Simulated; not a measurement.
Geometry optimisation, DFT PBE, scalar-relativistic, plane waves, PAW.

input.yaml

```yaml
accuracy: low
crystal:
  lattice:
    - [5.798276, 0.0, 0.0]
    - [-2.899138, 5.805678, 0.0]
    - [0.0, 0.0, 17.395638]
  atoms:
    - { symbol: Th, position: [0.0, 0.0, 0.0574857] }
    - { symbol: H, position: [0.7185111, 0.9370222, 0.1657798] }
    - { symbol: H, position: [0.2185111, 0.9370222, 0.1657798] }
    - { symbol: Th, position: [0.3123407, 0.6246814, 0.1296817] }
    - { symbol: H, position: [0.4061704, 0.3123407, 0.0935837] }
    - { symbol: H, position: [0.9061704, 0.3123407, 0.0935837] }
    - { symbol: Th, position: [0.6246814, 0.2493629, 0.2018778] }
    - { symbol: H, position: [0.3431925, 0.186385, 0.3101719] }
    - { symbol: H, position: [0.8431925, 0.186385, 0.3101719] }
    - { symbol: Th, position: [0.9370222, 0.8740443, 0.2740739] }
    - { symbol: H, position: [0.0308518, 0.5617036, 0.2379758] }
    - { symbol: H, position: [0.5308518, 0.5617036, 0.2379758] }
    - { symbol: S, position: [0.6106786, 1.0010085, 0.3958256] }
basis:
  ecutwfc: 420.0
kpoints:
  mp_grid: { grid: [2, 2, 1] }
hamiltonian:
  xc: pbe
scf:
  occupations: { method: fermi_dirac, width: 0.1 }
  lower_state_search: "off"
relax:
  f_tol: 0.08
  max_steps: 25
  adjacent_minimum: "off"
  constraints: [{ sites: [0] }]
```

Command:

```bash
$ dft run input.yaml --threads 1 --pin off --max-ram 3072MiB --backend cpu --events-out ev --progress --plain --runs-dir out
```

Where does it end, and by what steps?

The forces met the threshold. The threshold is loose, so the end isn't yet a minimum. The force dipped under the threshold on the way, but the program's further checks kept it going. Limits of this set-up: coarse k mesh, thin slab, slab without dipole correction, low accuracy level. After 17 steps the energy has fallen by 5.009 eV; S13 moved furthest, 2.03 Å. Joined: Th4–H8, Th4–H9, Th4–S13.

```json
{"step": "0", "energy less start (eV)": "0.0000", "largest force component (eV/Å)": "2.236", "accepted": "yes"}
{"step": "1", "energy less start (eV)": "-0.8452", "largest force component (eV/Å)": "1.657", "accepted": "yes"}
{"step": "2", "energy less start (eV)": "-1.2657", "largest force component (eV/Å)": "0.474", "accepted": "yes"}
{"step": "3", "energy less start (eV)": "-1.6101", "largest force component (eV/Å)": "0.325", "accepted": "yes"}
{"step": "4", "energy less start (eV)": "-1.8160", "largest force component (eV/Å)": "0.313", "accepted": "yes"}
{"step": "5", "energy less start (eV)": "-1.9925", "largest force component (eV/Å)": "0.636", "accepted": "yes"}
{"step": "6", "energy less start (eV)": "-2.2872", "largest force component (eV/Å)": "0.932", "accepted": "yes"}
{"step": "7", "energy less start (eV)": "-2.8097", "largest force component (eV/Å)": "1.014", "accepted": "yes"}
{"step": "8", "energy less start (eV)": "-3.3382", "largest force component (eV/Å)": "0.842", "accepted": "yes"}
{"step": "9", "energy less start (eV)": "-3.7511", "largest force component (eV/Å)": "0.734", "accepted": "yes"}
{"step": "10", "energy less start (eV)": "-4.1248", "largest force component (eV/Å)": "0.682", "accepted": "yes"}
{"step": "11", "energy less start (eV)": "-4.4689", "largest force component (eV/Å)": "0.428", "accepted": "yes"}
{"step": "12", "energy less start (eV)": "-4.7461", "largest force component (eV/Å)": "0.558", "accepted": "yes"}
{"step": "13", "energy less start (eV)": "-4.9174", "largest force component (eV/Å)": "0.278", "accepted": "yes"}
{"step": "14", "energy less start (eV)": "-4.9742", "largest force component (eV/Å)": "0.319", "accepted": "yes"}
{"step": "15", "energy less start (eV)": "-5.0036", "largest force component (eV/Å)": "0.191", "accepted": "yes"}
{"step": "16", "energy less start (eV)": "-5.0089", "largest force component (eV/Å)": "0.044", "accepted": "yes"}
{"step": "17", "energy less start (eV)": "-5.0089", "largest force component (eV/Å)": "0.044", "accepted": "yes"}
```

```xyz
13
Lattice="5.7983 0.0000 0.0000 -2.8991 5.8057 0.0000 0.0000 0.0000 17.3956" Properties=species:S:1:pos:R:3
Th 0.000 0.000 1.000
H 1.267 5.400 2.445
H -1.269 5.399 2.447
Th 0.000 3.381 2.883
H 1.200 1.893 1.314
H 4.600 1.889 1.317
Th 2.898 1.529 2.958
H 0.973 1.662 4.115
H 4.825 1.660 4.110
Th 2.900 5.409 4.256
H -1.950 3.387 3.934
H 1.950 3.389 3.929
S 0.002 5.327 5.017
```

Whether the end is a true minimum wasn't checked by a vibrational analysis.

The run took 87 s on 1 thread of Arm Neoverse V2, with other jobs on the host, peak memory 0.65 GiB.
